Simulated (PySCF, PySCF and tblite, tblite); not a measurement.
# C₈H₉NSi: telling isomers apart by computed NMR

Aim: see whether computed shieldings tell isomers of C₈H₉NSi apart.

Computed with tblite 0.8.0 (tight binding) and PySCF 2.14.0 (DFT, with response routines of our own); each step states its level. Atoms count from 0 throughout.

## Step 1: The molecule as given

19 atoms, charge 0, multiplicity 1; geometry from: MMFF94s geometry. This is the first candidate.

Bonds of the start (Å): C0–C1 1.50, C0–H10 1.09, C0–H11 1.11, C0–H12 1.09, C1–C2 1.42, C1–C9 1.39, C2–C3 1.41, C2–H13 1.09, C3–C5 1.40, C3–Si4 1.88, C5–C6 1.40, C5–H17 1.09, C6–C7 1.43, C6–C9 1.40, C7–N8 1.15, C9–H18 1.09, Si4–H14 1.48, Si4–H15 1.48, Si4–H16 1.48.

## Step 2: GFN2-xTB relaxation, isomer A, conformer 1

The job: settings as JSON, then the geometry in Å.

```
{"job": {"xc": "GFN2-xTB", "basis": "xTB", "kind": "relax"}, "charge": 0, "multiplicity": 1}
C     -2.085200    -1.895500     0.068600
C     -1.120800    -0.749200     0.064200
C      0.268700    -1.004200    -0.050400
C      1.190700     0.061500    -0.091900
Si     3.027400    -0.293400    -0.235000
C      0.706900     1.373100     0.004800
C     -0.660000     1.633500     0.116300
C     -1.127800     2.986100     0.207700
N     -1.511000     4.072200     0.272000
C     -1.573700     0.567200     0.152200
H     -1.658900    -2.786300     0.528300
H     -2.995400    -1.642600     0.644700
H     -2.390700    -2.129300    -0.947900
H      0.605000    -2.034800    -0.133500
H      3.234700    -1.588800    -0.917400
H      3.667800     0.790100    -1.021400
H      3.644200    -0.332800     1.111300
H      1.405400     2.209000    -0.014000
H     -2.637200     0.773600     0.234000
```

Started as:

```console
OMP_NUM_THREADS=1 python ens_run.py task.json out
```

The driver reads the study from task.json and runs its stages one after another.

The program printed:

```text
step      E/eV     max force
  0    -716.15959    1.188
  1    -716.19654    1.741
  2    -716.19385    1.969
  3    -716.22291    0.456
  4    -716.22927    0.290
  5    -716.23400    0.300
  6    -716.23545    0.135
  7    -716.23652    0.073
  8    -716.23720    0.093
  9    -716.23759    0.051
 10    -716.23775    0.031
 11    -716.23775    0.031
 12    -716.23782    0.027
 13    -716.23795    0.163
 14    -716.23804    0.121
 15    -716.23813    0.029
 16    -716.23819    0.016
 17    -716.23829    0.051
 18    -716.23834    0.040
 19    -716.23838    0.014
 20    -716.23840    0.020
 21    -716.23842    0.021
 22    -716.23843    0.013
 23    -716.23844    0.005
 24    -716.23844    0.010
 25    -716.23845    0.012
 26    -716.23846    0.009
 27    -716.23847    0.010
 28    -716.23848    0.011
 29    -716.23849    0.010
 30    -716.23850    0.010
 31    -716.23851    0.010
 32    -716.23852    0.009
 33    -716.23853    0.010
 34    -716.23854    0.007
 35    -716.23854    0.007
 36    -716.23855    0.005
 37    -716.23855    0.005
 38    -716.23855    0.004
 39    -716.23856    0.003
```

The energy fell by 0.079 eV, and the atoms moved 0.03 Å (root mean square).

## Step 3: Shieldings, isomer A, conformer 1: PBE0/pcSseg-1

The job: settings as JSON, then the geometry in Å.

```
{"job": {"xc": "PBE0", "basis": "pcSseg-1", "kind": "nmr", "pop": true}, "charge": 0, "multiplicity": 1}
C     -2.084323    -1.887233     0.076261
C     -1.115476    -0.744757     0.065071
C      0.250424    -0.973717    -0.056935
C      1.179177     0.061929    -0.095629
Si     3.032146    -0.287686    -0.235766
C      0.709849     1.365365    -0.005923
C     -0.654924     1.617754     0.117119
C     -1.118055     2.950411     0.206848
N     -1.490426     4.032617     0.278947
C     -1.566289     0.563158     0.152206
H     -1.633005    -2.773386     0.516493
H     -2.981783    -1.631064     0.634342
H     -2.379660    -2.131290    -0.944795
H      0.601585    -1.994247    -0.125778
H      3.206923    -1.578805    -0.902460
H      3.651970     0.784186    -1.014443
H      3.603822    -0.334471     1.112125
H      1.400252     2.196286    -0.031738
H     -2.622013     0.774200     0.246592
```

The program printed:

```text
coarse grid: 16960 points
cycle   1  E = -653.7644166973  dE =  1.559e+00  |g| = 4.788e-01  |ddm| = 4.460e+00
cycle   2  E = -653.6446477204  dE =  1.198e-01  |g| = 8.953e-01  |ddm| = 1.463e+00
cycle   3  E = -653.8170068461  dE = -1.724e-01  |g| = 1.654e-01  |ddm| = 9.098e-01
cycle   4  E = -653.8232862840  dE = -6.279e-03  |g| = 4.170e-02  |ddm| = 1.922e-01
cycle   5  E = -653.8236798390  dE = -3.936e-04  |g| = 1.363e-02  |ddm| = 6.634e-02
cycle   6  E = -653.8237255695  dE = -4.573e-05  |g| = 3.780e-03  |ddm| = 1.745e-02
cycle   7  E = -653.8237290249  dE = -3.455e-06  |g| = 1.473e-03  |ddm| = 5.551e-03
final grid: 160936 points
cycle   8  E = -653.8808778375  dE = -3.655e-05  |g| = 7.554e-03  |ddm| = 5.437e-02
cycle   9  E = -653.8808702731  dE =  7.564e-06  |g| = 9.225e-03  |ddm| = 2.061e-02
cycle  10  E = -653.8808923478  dE = -2.207e-05  |g| = 1.909e-03  |ddm| = 1.198e-02
cycle  11  E = -653.8808933266  dE = -9.788e-07  |g| = 3.851e-04  |ddm| = 2.265e-03
cycle  12  E = -653.8808933549  dE = -2.833e-08  |g| = 1.927e-04  |ddm| = 5.323e-04
cycle  13  E = -653.8808933619  dE = -6.988e-09  |g| = 7.516e-05  |ddm| = 2.051e-04
cycle  14  E = -653.8808933632  dE = -1.240e-09  |g| = 1.641e-05  |ddm| = 7.270e-05
cycle  15  E = -653.8808933632  dE = -6.298e-11  |g| = 4.147e-06  |ddm| = 1.897e-05
converged SCF energy = -653.8808933632

GIAO shielding tensors (ppm)
atom      isotropic    diamagn.    paramagn.     s11        s22        s33       span
  0 C      163.102     244.341     -81.239    142.117    157.807    189.384     47.268
  1 C       43.000     261.954    -218.954    -59.631     10.001    178.630    238.262
  2 C       41.689     252.799    -211.110    -67.375     34.492    157.951    225.325
  3 C       49.701     259.630    -209.929    -47.598      4.521    192.179    239.778
  4 Si     416.546     880.885    -464.339    367.732    421.278    460.629     92.897
  5 C       43.015     250.476    -207.462    -67.971     28.982    168.033    236.004
  6 C       69.607     258.253    -188.645    -35.264     73.470    170.615    205.879
  7 C       62.299     258.023    -195.724    -61.380    -44.750    293.026    354.405
  8 N      -48.501     341.224    -389.725   -200.270   -181.655    236.421    436.691
  9 C       46.246     249.574    -203.328    -56.318     33.449    161.606    217.924
 10 H       29.285      28.566       0.720     24.174     28.790     34.890     10.716
 11 H       29.306      28.198       1.108     24.169     28.859     34.890     10.722
 12 H       28.900      27.470       1.430     25.790     25.914     34.995      9.205
 13 H       23.876      34.681     -10.805     19.694     22.007     29.926     10.232
 14 H       27.245      28.839      -1.594     23.258     26.487     31.989      8.731
 15 H       27.162      28.646      -1.484     23.180     26.330     31.975      8.795
 16 H       27.026      28.413      -1.387     24.248     24.725     32.105      7.857
 17 H       23.768      32.468      -8.701     19.651     22.352     29.300      9.650
 18 H       23.933      32.569      -8.636     20.197     22.505     29.097      8.900
```

Run time: 41 s. Hardware: 1 thread of Arm Neoverse V1, shared host; peak memory 1 GiB.

Key values: HOMO -7.69 eV, LUMO -1.62 eV; dipole 4.76 D.

## Step 4: Averages, isomer A: properties at PBE0/pcSseg-1

The job: settings as JSON, then the geometry in Å.

```
{"job": {"study": "conf", "smiles": "Cc1cc([SiH3])cc(C#N)c1", "search": {"seed": 1582, "n_embed": 45, "ff_keep": 10, "window": 2.5, "nmax": 2, "temps": [250, 298.15, 350], "t_ref": 298.15, "order": 0.002}, "level": {"nmr": {"xc": "PBE0", "basis": "pcSseg-1"}}, "kind": "conf"}, "charge": 0, "multiplicity": 1}
C     -2.084323    -1.887233     0.076261
C     -1.115476    -0.744757     0.065071
C      0.250424    -0.973717    -0.056935
C      1.179177     0.061929    -0.095629
Si     3.032146    -0.287686    -0.235766
C      0.709849     1.365365    -0.005923
C     -0.654924     1.617754     0.117119
C     -1.118055     2.950411     0.206848
N     -1.490426     4.032617     0.278947
C     -1.566289     0.563158     0.152206
H     -1.633005    -2.773386     0.516493
H     -2.981783    -1.631064     0.634342
H     -2.379660    -2.131290    -0.944795
H      0.601585    -1.994247    -0.125778
H      3.206923    -1.578805    -0.902460
H      3.651970     0.784186    -1.014443
H      3.603822    -0.334471     1.112125
H      1.400252     2.196286    -0.031738
H     -2.622013     0.774200     0.246592
```

The program printed:

```text
conformer  sym    E(xTB)   E(DFT)   G(298.15 K)  weight  dipole/D
    1     C1      0.000    0.000    0.000   1.0000    4.762

mean shielding (ppm) by class
class atoms           250 K   298.15 K      350 K
  0 C  0            163.102    163.102    163.102
  1 C  1               43.0       43.0       43.0
  2 C  2             41.689     41.689     41.689
  3 C  3             49.701     49.701     49.701
  4 Si 4            416.546    416.546    416.546
  5 C  5             43.014     43.014     43.014
  6 C  6             69.607     69.607     69.607
  7 C  7             62.299     62.299     62.299
  8 N  8            -48.501    -48.501    -48.501
  9 C  9             46.246     46.246     46.246
 10 H  10,11,12      29.164     29.164     29.164
 11 H  13            23.876     23.876     23.876
 12 H  14,15,16      27.144     27.144     27.144
 13 H  17            23.768     23.768     23.768
 14 H  18            23.933     23.933     23.933
```

Hardware: 1 thread of Arm Neoverse V1, shared host.

The search (ETKDG and KDG, MMFF94s, GFN2-xTB) embedded 45 structures, kept 3 distinct ones after the force field and 1 after xTB; 1 was carried on (window 2.5 kcal/mol at the search's own energies). Energies: PBE0/pcSseg-1 with D3(BJ).

Conformer by conformer (298 K):

| no. | group | mirror pair | ΔE xTB | ΔE DFT | ΔG | weight (%) | μ (D) | A, B, C (GHz) |
| --- | --- | --- | --- | --- | --- | --- | --- | --- |
| 1 | C1 | no | 0.00 | 0.00 | 0.00 | 100.0 | 4.76 | 1.38, 0.87, 0.54 |

Energies in kcal/mol. ΔG holds xTB vibrations and rotation, symmetry numbers and mirror pairs.

Shifts against references run at the same level (¹H TMS 31.72, ¹⁵N NH3 267.7, ¹³C TMS 186.9, ²⁹Si TMS 349.2 ppm of shielding), by class of atoms, at 298 K:

| atoms | environment | average |
| --- | --- | --- |
| C2 | aromatic CH | 145.2 |
| C1 | substituted aromatic carbon | 143.9 |
| C5 | aromatic CH | 143.9 |
| C9 | aromatic CH | 140.7 |
| C3 | substituted aromatic carbon | 137.2 |
| C7 | nitrile carbon | 124.6 |
| C6 | substituted aromatic carbon | 117.3 |
| C0 | methyl carbon on an aromatic ring | 23.8 |
| H17 | hydrogen on an aromatic CH | 7.95 |
| H13 | hydrogen on an aromatic CH | 7.84 |
| H18 | hydrogen on an aromatic CH | 7.78 |
| H14, H15, H16 | hydrogen on a silicon bonded to C | 4.57 |
| H10, H11, H12 | hydrogen on a methyl carbon on an aromatic ring | 2.55 |
| Si4 | silicon bonded to C, 3 H | -67.4 |
| N8 | nitrile nitrogen | 316.2 |

Effective distances for nuclear Overhauser effects, ⟨r⁻⁶⟩^(−1/6) over all pairs of two classes (Å): H10···H13 2.81; H10···H18 2.83; H13···H14 3.18; H14···H17 3.24.

## Step 5: GFN2-xTB relaxation, isomer B, conformer 1

The job: settings as JSON, then the geometry in Å.

```
{"job": {"xc": "GFN2-xTB", "basis": "xTB", "kind": "relax"}, "charge": 0, "multiplicity": 1}
C     -3.106600    -0.207500     0.053600
C     -1.621600    -0.184000    -0.025700
C     -0.895800    -1.369100    -0.251300
C      0.491700    -1.349600    -0.298100
C      1.219200    -0.170100    -0.067700
Si     3.098300    -0.232500    -0.140700
C      0.499000     1.022000     0.177800
C      1.153000     2.286700     0.425000
N      1.674300     3.297000     0.614900
C     -0.911500     0.994700     0.218000
H     -3.531900    -0.984000    -0.597900
H     -3.443000    -0.397400     1.084100
H     -3.536900     0.753300    -0.268000
H     -1.429600    -2.303800    -0.420100
H      1.001700    -2.291000    -0.483500
H      3.538800    -1.620600    -0.417600
H      3.656700     0.186900     1.177800
H      3.591000     0.659900    -1.213400
H     -1.456500     1.918200     0.425500
```

The program printed:

```text
step      E/eV     max force
  0    -716.15521    0.886
  1    -716.20119    0.987
  2    -716.21819    1.763
  3    -716.23757    0.903
  4    -716.24947    0.423
  5    -716.25550    0.185
  6    -716.25766    0.160
  7    -716.25934    0.108
  8    -716.26066    0.109
  9    -716.26167    0.081
 10    -716.26241    0.067
 11    -716.26306    0.059
 12    -716.26368    0.070
 13    -716.26424    0.061
 14    -716.26476    0.053
 15    -716.26528    0.054
 16    -716.26577    0.048
 17    -716.26616    0.043
 18    -716.26646    0.045
 19    -716.26676    0.045
 20    -716.26709    0.053
 21    -716.26745    0.059
 22    -716.26778    0.047
 23    -716.26809    0.044
 24    -716.26838    0.044
 25    -716.26865    0.044
 26    -716.26887    0.038
 27    -716.26887    0.038
 28    -716.26896    0.045
 29    -716.26899    0.172
 30    -716.26914    0.039
 31    -716.26918    0.025
 32    -716.26926    0.017
 33    -716.26931    0.014
 34    -716.26933    0.011
 35    -716.26936    0.011
 36    -716.26937    0.010
 37    -716.26939    0.010
 38    -716.26940    0.010
 39    -716.26942    0.008
 40    -716.26943    0.008
 41    -716.26943    0.006
 42    -716.26944    0.005
 43    -716.26945    0.006
 44    -716.26946    0.006
 45    -716.26946    0.005
 46    -716.26947    0.005
 47    -716.26947    0.006
 48    -716.26948    0.006
 49    -716.26948    0.005
 50    -716.26949    0.006
 51    -716.26950    0.006
 52    -716.26950    0.005
 53    -716.26950    0.004
 54    -716.26951    0.003
```

Relaxing gained 0.114 eV and moved the atoms by 0.06 Å on average (rms).

## Step 6: Shieldings, isomer B, conformer 1: PBE0/pcSseg-1

The job: settings as JSON, then the geometry in Å.

```
{"job": {"xc": "PBE0", "basis": "pcSseg-1", "kind": "nmr", "pop": false}, "charge": 0, "multiplicity": 1}
C     -3.112043    -0.193459     0.053216
C     -1.616196    -0.188910    -0.005017
C     -0.906169    -1.358840    -0.255092
C      0.476940    -1.360003    -0.289377
C      1.214270    -0.202176    -0.076660
Si     3.104806    -0.182296    -0.123796
C      0.490889     0.971883     0.176025
C      1.179266     2.185192     0.400524
N      1.723331     3.178283     0.585238
C     -0.901980     0.979435     0.211738
H     -3.522362    -0.970731    -0.587241
H     -3.442184    -0.388536     1.074279
H     -3.516003     0.768898    -0.252342
H     -1.446747    -2.279068    -0.426671
H      1.000306    -2.284394    -0.487884
H      3.540883    -1.551454    -0.405811
H      3.604065     0.256095     1.178847
H      3.541161     0.722611    -1.186384
H     -1.422035     1.906723     0.408948
```

The program printed:

```text
coarse grid: 16960 points
cycle   1  E = -653.7662887573  dE =  1.565e+00  |g| = 4.707e-01  |ddm| = 4.467e+00
cycle   2  E = -653.6587607537  dE =  1.075e-01  |g| = 8.621e-01  |ddm| = 1.413e+00
cycle   3  E = -653.8165061700  dE = -1.577e-01  |g| = 1.711e-01  |ddm| = 8.832e-01
cycle   4  E = -653.8231481746  dE = -6.642e-03  |g| = 4.413e-02  |ddm| = 2.064e-01
cycle   5  E = -653.8235704913  dE = -4.223e-04  |g| = 1.686e-02  |ddm| = 7.125e-02
cycle   6  E = -653.8236395611  dE = -6.907e-05  |g| = 4.469e-03  |ddm| = 2.035e-02
cycle   7  E = -653.8236447692  dE = -5.208e-06  |g| = 1.503e-03  |ddm| = 6.751e-03
final grid: 160936 points
cycle   8  E = -653.8811096435  dE = -3.940e-05  |g| = 7.746e-03  |ddm| = 5.846e-02
cycle   9  E = -653.8811011651  dE =  8.478e-06  |g| = 9.484e-03  |ddm| = 2.158e-02
cycle  10  E = -653.8811250426  dE = -2.388e-05  |g| = 1.934e-03  |ddm| = 1.273e-02
cycle  11  E = -653.8811260709  dE = -1.028e-06  |g| = 3.713e-04  |ddm| = 2.379e-03
cycle  12  E = -653.8811260990  dE = -2.805e-08  |g| = 1.771e-04  |ddm| = 5.641e-04
cycle  13  E = -653.8811261046  dE = -5.610e-09  |g| = 8.297e-05  |ddm| = 2.014e-04
cycle  14  E = -653.8811261060  dE = -1.418e-09  |g| = 1.934e-05  |ddm| = 7.704e-05
cycle  15  E = -653.8811261061  dE = -8.117e-11  |g| = 4.735e-06  |ddm| = 2.149e-05
converged SCF energy = -653.8811261061

GIAO shielding tensors (ppm)
atom      isotropic    diamagn.    paramagn.     s11        s22        s33       span
  0 C      163.096     243.664     -80.568    142.755    157.228    189.303     46.548
  1 C       40.526     263.146    -222.620    -61.421      3.721    179.279    240.699
  2 C       49.521     253.349    -203.828    -56.059     40.221    164.400    220.459
  3 C       44.694     253.489    -208.795    -68.591     34.526    168.145    236.736
  4 C       47.688     255.640    -207.952    -46.191     -4.417    193.672    239.863
  5 Si     417.727     881.092    -463.365    374.193    421.896    457.091     82.898
  6 C       62.573     257.765    -195.192    -48.365     70.363    165.720    214.085
  7 C       62.055     260.541    -198.487    -61.328    -44.035    291.528    352.856
  8 N      -53.481     342.338    -395.819   -204.309   -179.829    223.695    428.004
  9 C       46.381     250.263    -203.882    -58.907     38.452    159.598    218.505
 10 H       29.317      27.829       1.488     24.296     28.588     35.068     10.773
 11 H       28.903      26.954       1.948     25.674     25.984     35.050      9.376
 12 H       29.273      27.976       1.297     24.133     28.909     34.777     10.644
 13 H       24.087      33.019      -8.932     20.535     23.387     28.339      7.804
 14 H       23.811      32.323      -8.512     19.633     23.426     28.373      8.741
 15 H       27.409      28.631      -1.222     23.381     26.477     32.368      8.988
 16 H       26.910      28.599      -1.689     23.084     25.985     31.660      8.575
 17 H       26.923      28.586      -1.664     23.105     25.978     31.686      8.581
 18 H       23.817      33.295      -9.478     19.898     22.187     29.365      9.466
```

Run time: 37 s. Hardware: 1 thread of Arm Neoverse V1, shared host; peak memory 1 GiB.

Key values: HOMO -7.64 eV, LUMO -1.66 eV; dipole 4.82 D.

## Step 7: Averages, isomer B: properties at PBE0/pcSseg-1

The job: settings as JSON, then the geometry in Å.

```
{"job": {"study": "conf", "smiles": "Cc1ccc([SiH3])c(C#N)c1", "search": {"seed": 1582, "n_embed": 45, "ff_keep": 10, "window": 2.5, "nmax": 2, "temps": [250, 298.15, 350], "t_ref": 298.15, "order": 0.002}, "level": {"nmr": {"xc": "PBE0", "basis": "pcSseg-1"}}, "kind": "conf"}, "charge": 0, "multiplicity": 1}
C     -3.112043    -0.193459     0.053216
C     -1.616196    -0.188910    -0.005017
C     -0.906169    -1.358840    -0.255092
C      0.476940    -1.360003    -0.289377
C      1.214270    -0.202176    -0.076660
Si     3.104806    -0.182296    -0.123796
C      0.490889     0.971883     0.176025
C      1.179266     2.185192     0.400524
N      1.723331     3.178283     0.585238
C     -0.901980     0.979435     0.211738
H     -3.522362    -0.970731    -0.587241
H     -3.442184    -0.388536     1.074279
H     -3.516003     0.768898    -0.252342
H     -1.446747    -2.279068    -0.426671
H      1.000306    -2.284394    -0.487884
H      3.540883    -1.551454    -0.405811
H      3.604065     0.256095     1.178847
H      3.541161     0.722611    -1.186384
H     -1.422035     1.906723     0.408948
```

The program printed:

```text
conformer  sym    E(xTB)   E(DFT)   G(298.15 K)  weight  dipole/D
    1     C1      0.000    0.000    0.000   1.0000    4.824

mean shielding (ppm) by class
class atoms           250 K   298.15 K      350 K
  0 C  0            163.095    163.095    163.095
  1 C  1             40.526     40.526     40.526
  2 C  2             49.521     49.521     49.521
  3 C  3             44.694     44.694     44.694
  4 C  4             47.688     47.688     47.688
  5 Si 5            417.727    417.727    417.727
  6 C  6             62.573     62.573     62.573
  7 C  7             62.055     62.055     62.055
  8 N  8            -53.481    -53.481    -53.481
  9 C  9             46.381     46.381     46.381
 10 H  10,11,12      29.164     29.164     29.164
 11 H  13            24.087     24.087     24.087
 12 H  14            23.811     23.811     23.811
 13 H  15,16,17       27.08      27.08      27.08
 14 H  18            23.817     23.817     23.817
```

Hardware: 1 thread of Arm Neoverse V1, shared host.

The search (ETKDG and KDG, MMFF94s, GFN2-xTB) embedded 45 structures, kept 1 distinct ones after the force field and 1 after xTB; 1 was carried on (window 2.5 kcal/mol at the search's own energies). Energies: PBE0/pcSseg-1 with D3(BJ).

Conformer by conformer (298 K):

| no. | group | mirror pair | ΔE xTB | ΔE DFT | ΔG | weight (%) | μ (D) | A, B, C (GHz) |
| --- | --- | --- | --- | --- | --- | --- | --- | --- |
| 1 | C1 | no | 0.00 | 0.00 | 0.00 | 100.0 | 4.82 | 1.89, 0.86, 0.60 |

Energies in kcal/mol. ΔG holds xTB vibrations and rotation, symmetry numbers and mirror pairs.

Shifts against references run at the same level (¹H TMS 31.72, ¹⁵N NH3 267.7, ¹³C TMS 186.9, ²⁹Si TMS 349.2 ppm of shielding), by class of atoms, at 298 K:

| atoms | environment | average |
| --- | --- | --- |
| C1 | substituted aromatic carbon | 146.4 |
| C3 | aromatic CH | 142.2 |
| C9 | aromatic CH | 140.5 |
| C4 | substituted aromatic carbon | 139.2 |
| C2 | aromatic CH | 137.4 |
| C7 | nitrile carbon | 124.9 |
| C6 | substituted aromatic carbon | 124.4 |
| C0 | methyl carbon on an aromatic ring | 23.8 |
| H14 | hydrogen on an aromatic CH | 7.91 |
| H18 | hydrogen on an aromatic CH | 7.90 |
| H13 | hydrogen on an aromatic CH | 7.63 |
| H15, H16, H17 | hydrogen on a silicon bonded to C | 4.64 |
| H10, H11, H12 | hydrogen on a methyl carbon on an aromatic ring | 2.55 |
| Si5 | silicon bonded to C, 3 H | -68.6 |
| N8 | nitrile nitrogen | 321.2 |

Effective distances for nuclear Overhauser effects, ⟨r⁻⁶⟩^(−1/6) over all pairs of two classes (Å): H13···H14 2.45; H10···H13 2.82; H10···H18 2.83; H14···H15 3.10.

(Continued in part 2 of 4.)
